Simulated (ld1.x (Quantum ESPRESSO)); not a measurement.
# A PAW potential for Eu, from input to tests, part 2 of 2

Task: generate the file, and judge it by its errors in other configurations, its logarithmic derivatives, its ghosts and its cutoff.

ld1.x (Quantum ESPRESSO) 7.5; LDA (PW92), scalar-relativistic. Step numbers count through all parts.

## (3) Transferability test

The input, Eu.test.in:

```
 &input
   title='Eu', zed=63., rel=1, dft='PW', iswitch=2,
   config='[Xe] 4f7 5d0.5 6s1.5 6p0'
 /
 &test
   file_pseudo='Eu.UPF', nconf=10,
   configts(1)='4f7 5s2 5p6 5d0.5 6s1.5 6p0',
   configts(2)='4f7 5s2 5p6 5d0 6s2 6p0',
   configts(3)='4f7 5s2 5p6 5d0 6s1 6p0',
   configts(4)='4f7 5s2 5p6 5d0 6s0 6p0',
   configts(5)='4f6 5s2 5p6 5d1 6s2 6p0',
   configts(6)='4f8 5s2 5p6 5d0 6s0 6p0',
   configts(7)='4f7 5s2 5p6 5d0 6s0 6p1',
   configts(8)='4f7 5s2 5p6 5d0 6s1 6p1',
   configts(9)='4f7 5s2 5p6 5d0.5 6s1.5 6p0', lsdts(9)=1,
   configts(10)='4f7 5s2 5p6 5d0 6s2 6p0', lsdts(10)=1
 /
```

On the command line:

```console
$ ld1.x < Eu.test.in > Eu.test.out
```

Eu.test.out, the pseudopotential blocks:

```text
     ---------------------- Testing the pseudopotential ----------------------

     Eu
     scalar relativistic calculation

     atomic number is 63.00   valence charge is 17.00
     dft =SLA  PW   NOGX NOGC   lsd =0 sic =0 latt =0  beta=0.20 tr2=1.0E-14
     mesh =1261 r(mesh) = 100.16965 xmin = -7.00 dx = 0.01250

     n l     nl             e AE (Ry)        e PS (Ry)    De AE-PS (Ry)
     4 3     4F   1( 7.00)       -0.17312       -0.17320        0.00008
     1 0     5S   1( 2.00)       -3.24764       -3.24773        0.00008
     2 1     5P   1( 6.00)       -1.71266       -1.71274        0.00008
     3 2     5D   1( 0.50)       -0.10318       -0.10323        0.00005
     2 0     6S   1( 1.50)       -0.26300       -0.26303        0.00003
     3 1     6P   1( 0.00)       -0.08574       -0.08578        0.00003

     eps = 3.4E-15  iter =  8

     Etot =  -21673.283385 Ry,  -10836.641692 Ha, -294880.042703 eV
     Etotps =  -627.130373 Ry,    -313.565187 Ha,   -8532.543406 eV

     Ekin =     371.216892 Ry,     185.608446 Ha,    5050.663112 eV
     Encl =    -707.291850 Ry,    -353.645925 Ha,   -9623.195865 eV
     Ehrt =     178.181407 Ry,      89.090703 Ha,    2424.281543 eV
     Ecxc =    -469.236822 Ry,    -234.618411 Ha,   -6384.292195 eV
     (Ecc =     -84.999146 Ry,     -42.499573 Ha,   -1156.472291 eV)

     ---------------------- End of pseudopotential test ----------------------

     ---------------------- Testing the pseudopotential ----------------------

     Eu
     [...]
     n l     nl             e AE (Ry)        e PS (Ry)    De AE-PS (Ry)
     4 3     4F   1( 7.00)       -0.21445       -0.21414       -0.00031
     1 0     5S   1( 2.00)       -3.29236       -3.29248        0.00013
     2 1     5P   1( 6.00)       -1.75480       -1.75494        0.00013
     3 2     5D   1( 0.00)       -0.12587       -0.12594        0.00007
     2 0     6S   1( 2.00)       -0.27670       -0.27673        0.00003
     3 1     6P   1( 0.00)       -0.09140       -0.09142        0.00002

     eps = 1.6E-15  iter = 12

     Etot =  -21673.361122 Ry,  -10836.680561 Ha, -294881.100369 eV
     Etotps =  -627.208149 Ry,    -313.604075 Ha,   -8533.601600 eV
     dEtot_ae =      -0.077737 Ry
     dEtot_ps =      -0.077776 Ry,   Delta E=       0.000039 Ry

     [...]
     ---------------------- End of pseudopotential test ----------------------

     ---------------------- Testing the pseudopotential ----------------------

     Eu
     [...]
     n l     nl             e AE (Ry)        e PS (Ry)    De AE-PS (Ry)
     4 3     4F   1( 7.00)       -0.67492       -0.67437       -0.00055
     1 0     5S   1( 2.00)       -3.75757       -3.75781        0.00023
     2 1     5P   1( 6.00)       -2.21828       -2.21851        0.00022
     3 2     5D   1( 0.00)       -0.54173       -0.54184        0.00011
     2 0     6S   1( 1.00)       -0.64583       -0.64586        0.00004
     3 1     6P   1( 0.00)       -0.40275       -0.40285        0.00010

     eps = 5.1E-17  iter = 11

     Etot =  -21672.903842 Ry,  -10836.451921 Ha, -294874.878758 eV
     Etotps =  -626.750672 Ry,    -313.375336 Ha,   -8527.377302 eV
     dEtot_ae =       0.379543 Ry
     dEtot_ps =       0.379702 Ry,   Delta E=      -0.000159 Ry

     [...]
     ---------------------- End of pseudopotential test ----------------------

     ---------------------- Testing the pseudopotential ----------------------

     Eu
     [...]
     n l     nl             e AE (Ry)        e PS (Ry)    De AE-PS (Ry)
     4 3     4F   1( 7.00)       -1.20862       -1.20751       -0.00111
     1 0     5S   1( 2.00)       -4.29760       -4.29794        0.00034
     2 1     5P   1( 6.00)       -2.75379       -2.75414        0.00035
     3 2     5D   1( 0.00)       -1.01304       -1.01328        0.00024
     2 0     6S   1( 0.00)       -1.02694       -1.02706        0.00012
     3 1     6P   1( 0.00)       -0.71703       -0.71776        0.00073

     eps = 3.8E-15  iter = 11

     Etot =  -21672.063311 Ry,  -10836.031655 Ha, -294863.442746 eV
     Etotps =  -625.909774 Ry,    -312.954887 Ha,   -8515.936304 eV
     dEtot_ae =       1.220074 Ry
     dEtot_ps =       1.220599 Ry,   Delta E=      -0.000525 Ry

     [...]
     ---------------------- End of pseudopotential test ----------------------

     ---------------------- Testing the pseudopotential ----------------------

     Eu
     [...]
     n l     nl             e AE (Ry)        e PS (Ry)    De AE-PS (Ry)
     4 3     4F   1( 6.00)       -0.63008       -0.61826       -0.01182  !
     1 0     5S   1( 2.00)       -3.55402       -3.54406       -0.00996  !
     2 1     5P   1( 6.00)       -1.96473       -1.95885       -0.00588  !
     3 2     5D   1( 1.00)       -0.20521       -0.20404       -0.00117
     2 0     6S   1( 2.00)       -0.30887       -0.30882       -0.00005
     3 1     6P   1( 0.00)       -0.10248       -0.10257        0.00010

     eps = 6.9E-15  iter = 14

     Etot =  -21673.108075 Ry,  -10836.554037 Ha, -294877.657488 eV
     Etotps =  -626.962453 Ry,    -313.481226 Ha,   -8530.258734 eV
     dEtot_ae =       0.175310 Ry
     dEtot_ps =       0.167920 Ry,   Delta E=       0.007390 Ry

     [...]
     ---------------------- End of pseudopotential test ----------------------

     ---------------------- Testing the pseudopotential ----------------------

     Eu
     [...]
     n l     nl             e AE (Ry)        e PS (Ry)    De AE-PS (Ry)
     4 3     4F   1( 8.00)       -0.26531       -0.26811        0.00279
     1 0     5S   1( 2.00)       -3.42684       -3.43179        0.00495
     2 1     5P   1( 6.00)       -1.93129       -1.93563        0.00434
     3 2     5D   1( 0.00)       -0.38259       -0.38324        0.00065
     2 0     6S   1( 0.00)       -0.53799       -0.53789       -0.00010
     3 1     6P   1( 0.00)       -0.32414       -0.32437        0.00023

     eps = 1.3E-15  iter = 21

     Etot =  -21672.765905 Ry,  -10836.382953 Ha, -294873.002034 eV
     Etotps =  -626.612089 Ry,    -313.306044 Ha,   -8525.491789 eV
     dEtot_ae =       0.517480 Ry
     dEtot_ps =       0.518284 Ry,   Delta E=      -0.000805 Ry

     [...]
     ---------------------- End of pseudopotential test ----------------------

     ---------------------- Testing the pseudopotential ----------------------

     Eu
     [...]
     n l     nl             e AE (Ry)        e PS (Ry)    De AE-PS (Ry)
     4 3     4F   1( 7.00)       -0.76592       -0.76478       -0.00114
     1 0     5S   1( 2.00)       -3.85138       -3.85105       -0.00033
     2 1     5P   1( 6.00)       -2.31002       -2.30973       -0.00029
     3 2     5D   1( 0.00)       -0.61202       -0.61178       -0.00024
     2 0     6S   1( 0.00)       -0.69721       -0.69704       -0.00017
     3 1     6P   1( 1.00)       -0.45041       -0.45039       -0.00001

     eps = 2.2E-17  iter = 13

     Etot =  -21672.659531 Ry,  -10836.329765 Ha, -294871.554732 eV
     Etotps =  -626.506396 Ry,    -313.253198 Ha,   -8524.053768 eV
     dEtot_ae =       0.623854 Ry
     dEtot_ps =       0.623977 Ry,   Delta E=      -0.000122 Ry

     [...]
     ---------------------- End of pseudopotential test ----------------------

     ---------------------- Testing the pseudopotential ----------------------

     Eu
     [...]
     n l     nl             e AE (Ry)        e PS (Ry)    De AE-PS (Ry)
     4 3     4F   1( 7.00)       -0.31229       -0.31176       -0.00052
     1 0     5S   1( 2.00)       -3.39328       -3.39334        0.00006
     2 1     5P   1( 6.00)       -1.85447       -1.85454        0.00006
     3 2     5D   1( 0.00)       -0.20054       -0.20056        0.00001
     2 0     6S   1( 1.00)       -0.33311       -0.33310       -0.00001
     3 1     6P   1( 1.00)       -0.13549       -0.13549       -0.00000

     eps = 3.5E-16  iter = 11

     Etot =  -21673.170110 Ry,  -10836.585055 Ha, -294878.501523 eV
     Etotps =  -627.017071 Ry,    -313.508536 Ha,   -8531.001852 eV
     dEtot_ae =       0.113275 Ry
     dEtot_ps =       0.113302 Ry,   Delta E=      -0.000027 Ry

     [...]
     ---------------------- End of pseudopotential test ----------------------
```

2 tests gave no usable energy difference; the test run stopped with "negative rho".

The tests as a table, with energies relative to 4f7 5s2 5p6 5d0.5 6s1.5 6p0.

```csv
valence configuration,charge,ΔE all-electron (eV),error AE − PS (meV)
4f7 5s2 5p6 5d0 6s2 6p0,0,-1.058,+0.5
4f7 5s2 5p6 5d0 6s1 6p0,+1,5.164,-2.2
4f7 5s2 5p6 5d0 6s0 6p0,+2,16.600,-7.1
4f6 5s2 5p6 5d1 6s2 6p0,0,2.385,+101
4f8 5s2 5p6 5d0 6s0 6p0,+1,7.041,-11
4f7 5s2 5p6 5d0 6s0 6p1,+1,8.488,-1.7
4f7 5s2 5p6 5d0 6s1 6p1,0,1.541,-0.4
```

## (4) Logarithmic derivatives

Taken from the files of the generation run. The phase is arctan(r·u′/u) with u = r·R, unwrapped, with energies in Ry. A pole is an energy at which the radial function vanishes at the test radius. The pseudo phase is shifted by a multiple of π to meet the all-electron one at the reference energy. Levels narrower than the energy grid can be missing from the poles. Left out: s, p, where the overlap operator is not positive , so their phases aren't trusted. The last column is the largest difference on the grid between −1 and +1 Ry.

```tsv
channel	radius (bohr)	reference (Ry)	poles AE	poles PS	window around the reference with phases within 0.05 rad (Ry)	largest difference near zero (rad)
d	2.86	-0.10	0.88	0.88	the whole range	0.000
f	2.86	-0.17	-0.12, 3.77	-0.12, 3.77	the whole range	0.000
```

Phases (rad) along the scan:

```
E (Ry)    f AE    f PS    d AE    d PS
 -5.00   1.424   1.424   1.411   1.411
 -4.48   1.417   1.417   1.401   1.401
 -3.96   1.408   1.408   1.389   1.389
 -3.44   1.399   1.399   1.375   1.375
 -2.92   1.387   1.387   1.356   1.356
 -2.40   1.372   1.372   1.330   1.330
 -1.88   1.352   1.352   1.291   1.291
 -1.36   1.325   1.325   1.225   1.225
 -0.84   1.280   1.280   1.075   1.075
 -0.32   1.082   1.082   0.431   0.431
  0.20  -1.872  -1.872  -1.176  -1.176
  0.72  -2.032  -2.032  -1.522  -1.522
  1.24  -2.371  -2.372  -1.651  -1.651
  1.76  -3.443  -3.446  -1.747  -1.747
  2.28  -4.280  -4.282  -1.866  -1.866
  2.80  -4.534  -4.534  -2.103  -2.102
  3.32  -4.648  -4.649  -2.897  -2.884
  3.84  -4.721  -4.722  -4.059  -4.045
  4.36  -4.782  -4.782  -4.408  -4.400
  4.88  -4.846  -4.847  -4.540  -4.533
```

## (5) Cutoff and ghost test in a Bessel basis

This step uses the generator's waves and projectors in a separate script. Basis: spherical Bessel functions vanishing at 20 bohr, q² up to the cutoff; potential fixed at the reference.

No cutoffs are read. The overlap operator is not positive in s, p (lowest eigenvalue -1.147), so the test is not defined there. The ghost test is not conclusive.

## (6) Summary of results

This closing draws on all 2 parts.

```
                                                quantity                                                     value
                                                 cutoffs                                            not determined
                                            bound ghosts                                            not determined
                            largest test error (AE − PS)  +101 meV, for 4f6 5s2 5p6 5d1 6s2 6p0 (2 tests unsolved)
largest phase difference near zero energy, channels read                                                 0.000 rad
         lowest eigenvalue of the overlap (Bessel basis)                                                -1.147 (s)
               density cutoff estimated by the generator                                                    643 Ry
```

In words: The overlap operator is not positive definite in s, p, so a plane-wave run would break down once the basis is large enough. The worst unpolarised test, 4f6 5s2 5p6 5d1 6s2 6p0, is off by 101 meV on 2.4 eV; by total energies transferability rates as poor. No cutoffs are read. Ghosts could not be judged. Near zero energy the phases of the channels with partial waves that could be evaluated agree within 0.001 rad.

The calculation behind this took 3.3 s of wall time on one thread of Arm Neoverse V1. The machine was shared, so the time is rough.
